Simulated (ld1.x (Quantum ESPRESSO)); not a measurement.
# A PAW potential for Tb, from input to tests

Aim: build the potential from the settings below, then test how well it stands in for the atom: other configurations, scattering, ghost states and the plane-wave cutoff that it needs.

The numbers are computed with ld1.x (Quantum ESPRESSO) 7.5 (LDA (PW92), scalar-relativistic, spin-unpolarised reference atom).

## (1) Starting point

Typed settings, in words:

| Property | Result |
| --- | --- |
| element | terbium (Tb, Z = 65) |
| type | PAW |
| frozen core | [Kr] 4d10 |
| valence charge | 19 |
| reference configuration | 4f9 5s2 5p6 5d0 6s2 6p0 |
| partial waves | 5s (bound): rcut 2.15, rcutus 2.55 bohr; 6s (bound): rcut 2.15, rcutus 2.55 bohr; 5p (bound): rcut 2.10, rcutus 2.25 bohr; 6p (bound, empty): rcut 2.10, rcutus 2.25 bohr; 5d (bound, empty): rcut 2.55, rcutus 2.95 bohr; 5d channel at 0.35 Ry: rcut 2.55, rcutus 2.95 bohr; 4f (bound): rcut 0.60, rcutus 0.80 bohr; 4f channel at 0.6 Ry: rcut 0.60, rcutus 0.80 bohr |
| local potential | all-electron potential smoothed inside 1.05 bohr (lloc = -2) |
| core correction | Bessel-smoothed model core inside 0.45 bohr |
| augmentation charge | BESSEL, radius 0.45 bohr |

The outer shells as boxes (Hund's rule for the drawing; the calculation is spin-unpolarised):

```
[Kr] core
4d [↑↓][↑↓][↑↓][↑↓][↑↓]
4f [↑↓][↑↓][↑ ][↑ ][↑ ][↑ ][↑ ]
5s [↑↓]
5p [↑↓][↑↓][↑↓]
5d [  ][  ][  ][  ][  ]
6s [↑↓]
6p [  ][  ][  ]
```

## (2) Generating the potential

The input, Tb.in:

```
 &input
   title='Tb', zed=65., rel=1, dft='PW', iswitch=3,
   config='[Xe] 4f9 5d0 6s2 6p0',
   nld=4, rlderiv=3.20, eminld=-6.0, emaxld=5.0, deld=0.02
 /
 &inputp
   pseudotype=3, lpaw=.true., tm=.true., lloc=-2, rcloc=1.05,
   nlcc=.true., new_core_ps=.true., rcore=0.45,
   which_augfun='BESSEL', rmatch_augfun=0.45,
   file_pseudopw='Tb.UPF', file_wfcaegen='ae.wfc', file_wfcncgen='nc.wfc', file_beta='beta', file_chi='chi', file_wfcusgen='us.wfc'
 /
8
5S  1  0   2.00   0.00  2.15  2.55  0.0
6S  2  0   2.00   0.00  2.15  2.55  0.0
5P  2  1   6.00   0.00  2.10  2.25  0.0
6P  3  1   0.00   0.00  2.10  2.25  0.0
5D  3  2   0.00   0.00  2.55  2.95  0.0
5D  3  2   0.00   0.35  2.55  2.95  0.0
4F  4  3   9.00   0.00  0.60  0.80  0.0
4F  4  3   0.00   0.60  0.60  0.80  0.0
 &test
   configts(1)='4f9 5s2 5p6 5d0 6s2 6p0'
 /
```

Run with:

```sh
$ ld1.x < Tb.in > Tb.out
```

What the program wrote to Tb.out (without the banner and most projector matrices):

```text
     Program LD1 v.7.5
     --------------------------- All-electron run ----------------------------

     Tb
     scalar relativistic calculation

     atomic number is 65.00
     dft =PW   lsd =0 sic =0 latt =0  beta=0.20 tr2=1.0E-14
     Exchange-correlation= PW
                           (   1   4   0   0   0   0   0)
     mesh =1263 r(mesh) =  99.54529 a.u. xmin = -7.00 dx = 0.01250
     1 Ry =  13.60569312 eV, c = 137.03599908

     n l     nl                  e(Ry)          e(Ha)          e(eV)
     1 0     1S 1( 2.00)     -3808.2471     -1904.1235    -51813.8412
     2 0     2S 1( 2.00)      -631.3656      -315.6828     -8590.1670
     2 1     2P 1( 6.00)      -561.2543      -280.6272     -7636.2542
     3 0     3S 1( 2.00)      -139.9930       -69.9965     -1904.7019
     3 1     3P 1( 6.00)      -118.3728       -59.1864     -1610.5442
     4 0     4S 1( 2.00)       -27.6850       -13.8425      -376.6738
     4 1     4P 1( 6.00)       -20.5631       -10.2815      -279.7748
     3 2     3D 1(10.00)       -90.1463       -45.0731     -1226.5027
     5 0     5S 1( 2.00)        -3.5005        -1.7502       -47.6265
     5 1     5P 1( 6.00)        -1.8337        -0.9169       -24.9491
     4 2     4D 1(10.00)       -10.7881        -5.3940      -146.7792
     4 3     4F 1( 9.00)        -0.2380        -0.1190        -3.2385
     5 2     5D 1( 0.00)        -0.1075        -0.0537        -1.4622
     6 0     6S 1( 2.00)        -0.2831        -0.1415        -3.8517
     6 1     6P 1( 0.00)        -0.0897        -0.0448        -1.2200

     final scf error:  3.7E-15 reached in  29 iterations

     Etot =  -23402.431423 Ry,  -11701.215712 Ha, -318406.300275 eV

     Ekin =   25184.069288 Ry,   12592.034644 Ha,  342646.718317 eV
     Encl =  -57209.152294 Ry,  -28604.576147 Ha, -778370.169939 eV
     Eh   =    9118.912658 Ry,    4559.456329 Ha,  124069.127238 eV
     Exc  =    -496.261075 Ry,    -248.130537 Ha,   -6751.975891 eV

     normalization and overlap integrals

     s(1S/1S) =  1.000000  <r> =   0.0215  <r2> =    0.0006  r(max) =   0.0136
     s(2S/2S) =  1.000000  <r> =   0.0916  <r2> =    0.0099  r(max) =   0.0772
     s(2P/2P) =  1.000000  <r> =   0.0809  <r2> =    0.0080  r(max) =   0.0632
     s(3S/3S) =  1.000000  <r> =   0.2396  <r2> =    0.0656  r(max) =   0.2205
     s(3P/3P) =  1.000000  <r> =   0.2383  <r2> =    0.0658  r(max) =   0.2150
     s(4S/4S) =  1.000000  <r> =   0.5417  <r2> =    0.3314  r(max) =   0.5031
     s(4P/4P) =  1.000000  <r> =   0.5740  <r2> =    0.3749  r(max) =   0.5289
     s(3D/3D) =  1.000000  <r> =   0.2166  <r2> =    0.0551  r(max) =   0.1761
     s(5S/5S) =  1.000000  <r> =   1.3257  <r2> =    1.9814  r(max) =   1.1772
     s(5P/5P) =  1.000000  <r> =   1.5751  <r2> =    2.8318  r(max) =   1.3507
     s(4D/4D) =  1.000000  <r> =   0.6241  <r2> =    0.4524  r(max) =   0.5491
     s(4F/4F) =  1.000000  <r> =   0.9095  <r2> =    1.1623  r(max) =   0.5561
     s(5D/5D) =  1.000000  <r> =   3.3709  <r2> =   14.5164  r(max) =   2.1449
     s(6S/6S) =  1.000000  <r> =   4.1057  <r2> =   19.2117  r(max) =   3.4491
     s(6P/6P) =  1.000000  <r> =   5.8576  <r2> =   39.5530  r(max) =   4.8337

     ------------------------ End of All-electron run ------------------------

     --------------------- Generating PAW atomic setup --------------------

      Generating local potential from pseudized AE potential:
      Matching radius rcloc =   1.0500
      Enforcing V''(0)=0 (lloc=-2)

      Local pseudo, rcloc= 1.052 Estimated cut-off energy=    28.56 Ry

      Computing core charge for nlcc:

       r > 0.46 : true rho core
      Core charge pseudized with two Bessel functions
      Integrated core pseudo-charge :  21.72
      Wfc-us  5S rcutus= 2.523  Estimated cut-off energy=     9.00 Ry
      Wfc-us  6S rcutus= 2.523  Estimated cut-off energy=    18.38 Ry
      Wfc-us  5P rcutus= 2.227  Estimated cut-off energy=    16.83 Ry
      Wfc-us  6P rcutus= 2.227  Estimated cut-off energy=    29.51 Ry
      Wfc-us  5D rcutus= 2.932  Estimated cut-off energy=    13.15 Ry
      Wfc-us  5D rcutus= 2.932  Estimated cut-off energy=    15.34 Ry
      Wfc-us  4F rcutus= 0.799  Estimated cut-off energy=   243.01 Ry
      Wfc-us  4F rcutus= 0.799  Estimated cut-off energy=   246.15 Ry

     Required augmentation: BESSEL   radius:    0.450000
     Suggested rho cutoff for augmentation: 745.91 Ry

     Estimated PAW energy = -713.056161 Ryd

     The PAW screened D coefficients
     6.45564     7.01173     0.00000     0.00000     0.00000     0.00000
     0.00000     0.00000
     7.01173     5.80904     0.00000     0.00000     0.00000     0.00000
     0.00000     0.00000
     0.00000     0.00000     2.57992     1.00970     0.00000     0.00000
     0.00000     0.00000
     0.00000     0.00000     1.00970     0.33845     0.00000     0.00000
     0.00000     0.00000
     0.00000     0.00000     0.00000     0.00000     0.08047     0.08537
     0.00000     0.00000
     0.00000     0.00000     0.00000     0.00000     0.08537     0.09053
     0.00000     0.00000
     0.00000     0.00000     0.00000     0.00000     0.00000     0.00000
    -9.61385    -6.55060
     0.00000     0.00000     0.00000     0.00000     0.00000     0.00000
    -6.55060    -4.46242

     The PAW descreened D coefficients (US)
     5.58206    -5.44741     0.00000     0.00000     0.00000     0.00000
     0.00000     0.00000
    -5.44741    -5.57357     0.00000     0.00000     0.00000     0.00000
     0.00000     0.00000
     0.00000     0.00000     0.89247    -0.98526     0.00000     0.00000
     0.00000     0.00000
     0.00000     0.00000    -0.98526    -0.58021     0.00000     0.00000
     0.00000     0.00000
     0.00000     0.00000     0.00000     0.00000     2.56748     2.34788
     0.00000     0.00000
     0.00000     0.00000     0.00000     0.00000     2.34788     2.12586
     0.00000     0.00000
     0.00000     0.00000     0.00000     0.00000     0.00000     0.00000
    -5.70865    -3.77852
     0.00000     0.00000     0.00000     0.00000     0.00000     0.00000
    -3.77852    -2.49369

     ------------------- End of pseudopotential generation -------------------

     [... the all-electron block is printed once more ...]


     Computing logarithmic derivative in   3.22000
     Computing logarithmic derivative in   3.22000
     Computing the partial wave expansion
     R is outside the sphere for l=    0 j= 0.00
     R is outside the sphere for l=    0 j= 0.00
     R is outside the sphere for l=    1 j= 0.00
     R is outside the sphere for l=    1 j= 0.00
     R is outside the sphere for l=    2 j= 0.00
     R is outside the sphere for l=    2 j= 0.00
     R is outside the sphere for l=    3 j= 0.00
     R is outside the sphere for l=    3 j= 0.00

     ---------------------- Testing the pseudopotential ----------------------

     Tb
     scalar relativistic calculation

     atomic number is 65.00   valence charge is 19.00
     dft = SLA  PW   NOGX NOGC   lsd =0 sic =0 latt =0  beta=0.20 tr2=1.0E-14
     mesh =1263 r(mesh) =  99.54529 xmin = -7.00 dx = 0.01250

     n l     nl             e AE (Ry)        e PS (Ry)    De AE-PS (Ry)
     4 3     4F   1( 9.00)       -0.23803       -0.23813        0.00011
     1 0     5S   1( 2.00)       -3.50048       -3.50059        0.00010
     2 1     5P   1( 6.00)       -1.83372       -1.83382        0.00010
     3 2     5D   1( 0.00)       -0.10747       -0.10752        0.00005
     2 0     6S   1( 2.00)       -0.28310       -0.28313        0.00003
     3 1     6P   1( 0.00)       -0.08967       -0.08969        0.00003

     eps = 1.1E-15  iter = 12

     Etot =  -23402.431423 Ry,  -11701.215712 Ha, -318406.300275 eV
     Etotps =  -713.055884 Ry,    -356.527942 Ha,   -9701.619534 eV

     Ekin =     494.829331 Ry,     247.414666 Ha,    6732.496028 eV
     Encl =    -956.372164 Ry,    -478.186082 Ha,  -13012.106171 eV
     Ehrt =     244.747808 Ry,     122.373904 Ha,    3329.963572 eV
     Ecxc =    -496.260859 Ry,    -248.130430 Ha,   -6751.972963 eV
     (Ecc =     -70.635614 Ry,     -35.317807 Ha,    -961.046483 eV)

     ---------------------- End of pseudopotential test ----------------------
```

It took 1.3 s on 1 thread of Neoverse-V2, shared host. This counts the later configuration tests of the new file too.

All-electron and pseudo partial waves u(r) = r·R(r), from the program's wave files:

| r (bohr) | 5d AE | 5d PS | 6p AE | 6p PS |
| --- | --- | --- | --- | --- |
| 0.148 | 0.1376 | 0.0008 | -0.0631 | -0.0133 |
| 0.295 | -0.0715 | 0.0060 | 0.0236 | -0.0500 |
| 0.443 | -0.2123 | 0.0196 | 0.1037 | -0.1026 |
| 0.590 | -0.1703 | 0.0441 | 0.0546 | -0.1592 |
| 0.738 | -0.0414 | 0.0808 | -0.0393 | -0.2090 |
| 0.885 | 0.1017 | 0.1289 | -0.1188 | -0.2420 |
| 1.033 | 0.2298 | 0.1867 | -0.1664 | -0.2532 |
| 1.180 | 0.3321 | 0.2499 | -0.1820 | -0.2420 |
| 1.328 | 0.4100 | 0.3153 | -0.1723 | -0.2115 |
| 1.475 | 0.4659 | 0.3775 | -0.1450 | -0.1680 |
| 1.623 | 0.5045 | 0.4332 | -0.1060 | -0.1172 |
| 1.770 | 0.5292 | 0.4786 | -0.0608 | -0.0648 |
| 1.918 | 0.5434 | 0.5124 | -0.0123 | -0.0130 |
| 2.065 | 0.5496 | 0.5337 | 0.0365 | 0.0365 |
| 2.213 | 0.5498 | 0.5438 | 0.0845 | 0.0845 |
| 2.360 | 0.5455 | 0.5446 | 0.1300 | 0.1300 |
| 2.508 | 0.5381 | 0.5387 | 0.1729 | 0.1729 |
| 2.655 | 0.5283 | 0.5288 | 0.2124 | 0.2124 |
| 2.802 | 0.5169 | 0.5170 | 0.2486 | 0.2486 |
| 2.950 | 0.5043 | 0.5043 | 0.2816 | 0.2816 |
| 3.098 | 0.4910 | 0.4910 | 0.3113 | 0.3113 |
| 3.245 | 0.4772 | 0.4772 | 0.3375 | 0.3375 |
| 3.393 | 0.4630 | 0.4630 | 0.3607 | 0.3607 |
| 3.540 | 0.4487 | 0.4487 | 0.3809 | 0.3809 |
| 3.688 | 0.4343 | 0.4343 | 0.3982 | 0.3982 |
| 3.835 | 0.4200 | 0.4200 | 0.4128 | 0.4128 |

## (3) Transferability test

The input, Tb.test.in:

```
 &input
   title='Tb', zed=65., rel=1, dft='PW', iswitch=2,
   config='[Xe] 4f9 5d0 6s2 6p0'
 /
 &test
   file_pseudo='Tb.UPF', nconf=10,
   configts(1)='4f9 5s2 5p6 5d0 6s2 6p0',
   configts(2)='4f9 5s2 5p6 5d0 6s1 6p0',
   configts(3)='4f9 5s2 5p6 5d0 6s0 6p0',
   configts(4)='4f8 5s2 5p6 5d0 6s0 6p0',
   configts(5)='4f9 5s2 5p6 5d1 6s1 6p0',
   configts(6)='4f9 5s2 5p6 5d0 6s0 6p1',
   configts(7)='4f9 5s2 5p6 5d0 6s1.5 6p0',
   configts(8)='4f9 5s2 5p6 5d0 6s0 6p2',
   configts(9)='4f9 5s2 5p6 5d0 6s2 6p0', lsdts(9)=1,
   configts(10)='4f9 5s2 5p6 5d0 6s1 6p0', lsdts(10)=1
 /
```

Run with:

```sh
$ ld1.x < Tb.test.in > Tb.test.out
```

Tb.test.out, the pseudopotential blocks:

```text
     ---------------------- Testing the pseudopotential ----------------------

     Tb
     scalar relativistic calculation

     atomic number is 65.00   valence charge is 19.00
     dft =SLA  PW   NOGX NOGC   lsd =0 sic =0 latt =0  beta=0.20 tr2=1.0E-14
     mesh =1263 r(mesh) =  99.54529 xmin = -7.00 dx = 0.01250

     n l     nl             e AE (Ry)        e PS (Ry)    De AE-PS (Ry)
     4 3     4F   1( 9.00)       -0.23803       -0.23813        0.00011
     1 0     5S   1( 2.00)       -3.50048       -3.50059        0.00010
     2 1     5P   1( 6.00)       -1.83372       -1.83382        0.00010
     3 2     5D   1( 0.00)       -0.10747       -0.10752        0.00005
     2 0     6S   1( 2.00)       -0.28310       -0.28313        0.00003
     3 1     6P   1( 0.00)       -0.08967       -0.08969        0.00003

     eps = 1.2E-15  iter = 12

     Etot =  -23402.431423 Ry,  -11701.215712 Ha, -318406.300275 eV
     Etotps =  -713.055884 Ry,    -356.527942 Ha,   -9701.619534 eV

     Ekin =     494.829331 Ry,     247.414666 Ha,    6732.496029 eV
     Encl =    -956.372164 Ry,    -478.186082 Ha,  -13012.106171 eV
     Ehrt =     244.747808 Ry,     122.373904 Ha,    3329.963571 eV
     Ecxc =    -496.260859 Ry,    -248.130430 Ha,   -6751.972963 eV
     (Ecc =     -70.635614 Ry,     -35.317807 Ha,    -961.046483 eV)

     ---------------------- End of pseudopotential test ----------------------
```

9 tests gave no usable energy difference (4f9 5s2 5p6 5d0 6s1 6p0; 4f9 5s2 5p6 5d0 6s0 6p0; 4f8 5s2 5p6 5d0 6s0 6p0; 4f9 5s2 5p6 5d1 6s1 6p0; others); the test run stopped with "negative rho".

## (4) Does it scatter like the atom?

Taken from the files of the generation run. The phase is arctan(r·u′/u) with u = r·R, unwrapped, with energies in Ry. A pole is an energy at which the radial function vanishes at the test radius. The pseudo phase is shifted by a multiple of π to meet the all-electron one at the reference energy. Levels narrower than the energy grid can be missing from the poles. Left out: s, p, where the overlap operator is not positive , so their phases aren't trusted. The last column is the largest difference on the grid between −1 and +1 Ry.

| channel | radius (bohr) | reference (Ry) | poles AE | poles PS | window around the reference with phases within 0.05 rad (Ry) | largest difference near zero (rad) |
| --- | --- | --- | --- | --- | --- | --- |
| d | 3.22 | -0.11 | 0.48, 4.80 | 0.48, 4.45 | below 2.1 | 0.000 |
| f | 3.22 | -0.24 | -0.22, 2.92 | -0.22, 2.92 | the whole range | 0.001 |

Phases (rad) along the scan:

| E (Ry) | f AE | f PS | d AE | d PS |
| --- | --- | --- | --- | --- |
| -6.00 | 1.450 | 1.450 | 1.443 | 1.443 |
| -5.48 | 1.444 | 1.444 | 1.437 | 1.437 |
| -4.96 | 1.439 | 1.439 | 1.430 | 1.429 |
| -4.44 | 1.432 | 1.432 | 1.421 | 1.421 |
| -3.92 | 1.424 | 1.424 | 1.411 | 1.411 |
| -3.40 | 1.415 | 1.415 | 1.399 | 1.399 |
| -2.88 | 1.404 | 1.404 | 1.383 | 1.383 |
| -2.36 | 1.390 | 1.390 | 1.361 | 1.361 |
| -1.84 | 1.372 | 1.372 | 1.329 | 1.329 |
| -1.32 | 1.346 | 1.346 | 1.275 | 1.275 |
| -0.80 | 1.306 | 1.306 | 1.150 | 1.149 |
| -0.28 | 0.961 | 0.959 | 0.417 | 0.417 |
| 0.24 | -1.939 | -1.939 | -1.419 | -1.419 |
| 0.76 | -2.178 | -2.178 | -1.670 | -1.670 |
| 1.28 | -3.148 | -3.148 | -1.822 | -1.823 |
| 1.80 | -4.301 | -4.301 | -2.097 | -2.108 |
| 2.32 | -4.581 | -4.581 | -3.258 | -3.357 |
| 2.84 | -4.699 | -4.699 | -4.294 | -4.336 |
| 3.36 | -4.781 | -4.781 | -4.526 | -4.553 |
| 3.88 | -4.871 | -4.871 | -4.622 | -4.647 |
| 4.40 | -5.037 | -5.038 | -4.679 | -4.707 |
| 4.92 | -5.770 | -5.784 | -4.721 | -4.759 |

## (5) Plane-wave convergence, by spherical Bessel functions

A separate test, outside the generator: the pseudo-atom's Hamiltonian at the reference potential is diagonalised in spherical Bessel functions j_l(qr) that vanish at 20 bohr, with q² up to the cutoff.

No cutoffs are read. The overlap operator is not positive in s, p (lowest eigenvalue -0.043), so the test is not defined there. The ghost test is not conclusive.

## (6) Outcome

| quantity | value |
| --- | --- |
| cutoffs | not determined |
| bound ghosts | not determined |
| configuration tests | no usable energy difference |
| largest phase difference near zero energy, channels read | 0.001 rad |
| lowest eigenvalue of the overlap (Bessel basis) | -0.043 (s) |

The overlap operator is not positive definite in s, p, so a plane-wave run would break down once the basis is large enough. The test run broke off, so later configurations gave nothing; no test gave an energy difference. No cutoffs are read. Ghosts could not be judged. Near zero energy the phases of the channels with partial waves that could be evaluated agree within 0.001 rad. All of this concerns the isolated atom, not yet a solid.
